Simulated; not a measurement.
# CaZn2P2: the cost of one run

Method: DFT LDA, scalar-relativistic, plane waves, PAW.

## Step 1: The starting structure

The structure is trigonal, space group P-3m1 (No. 164). Conventional cell: a = 3.940 Å, b = 3.940 Å, c = 6.642 Å, α = 90.00°, β = 90.00°, γ = 120.00°. Ca (site symmetry -3m) has 6 P at 2.86 Å as nearest neighbours. Zn (site symmetry 3m) has 4 P at 2.38 to 2.48 Å as nearest neighbours. P (site symmetry 3m) is surrounded by 4 Zn at 2.38 to 2.48 Å and 3 Ca at 2.86 Å.

As a file:

```cif
data_structure
_symmetry_space_group_name_H-M 'P-3m1'
_symmetry_Int_Tables_number 164
_cell_length_a 3.9402
_cell_length_b 3.9402
_cell_length_c 6.6425
_cell_angle_alpha 90.000
_cell_angle_beta 90.000
_cell_angle_gamma 120.000
_cell_volume 89.31
loop_
_atom_site_label
_atom_site_type_symbol
_atom_site_symmetry_multiplicity
_atom_site_Wyckoff_symbol
_atom_site_fract_x
_atom_site_fract_y
_atom_site_fract_z
_atom_site_occupancy
Ca1 Ca 1 a 0.00000 0.00000 0.00000 1
Zn1 Zn 2 d 0.33333 0.66667 0.63398 1
P1 P 2 d 0.33333 0.66667 0.26100 1
```

This cell was relaxed beforehand with the same method: volume 17.86 Å³/atom, gap on the mesh 0.64 eV.

## Step 2: Back to the database's cell

Contents of input.yaml:

```yaml
crystal:
  lattice:
    - [4.0379997486, 0.0, 0.0]
    - [-2.0189998743, 3.4970103628, 0.0]
    - [0.0, 0.0, 6.836]
  atoms:
    - { symbol: Ca, position: [0.0, 0.0, 0.0] }
    - { symbol: Zn, position: [0.3333333333, 0.6666666667, 0.6318] }
    - { symbol: Zn, position: [0.6666666667, 0.3333333333, 0.3682] }
    - { symbol: P, position: [0.3333333333, 0.6666666667, 0.2606] }
    - { symbol: P, position: [0.6666666667, 0.3333333333, 0.7394] }
basis:
  ecutwfc: 420
kpoints:
  mp_grid: { grid: [12, 12, 4] }
hamiltonian:
  xc: lda
scf:
  occupations: { method: gaussian, width: 0.02 }
output:
  forces: true
  stress: true
  eigenvalues: true
  populations: true
```

Started as:

```bash
$ dft run input.yaml --threads 1 --pin off --max-ram 2560MiB --backend cpu --events-out ev --progress --plain --runs-dir out
```

**Question.** How long does this run take on 1 thread of Arm Neoverse V1, shared host, and how much memory does it need?

About 14 s, with a peak of 0.42 GiB.
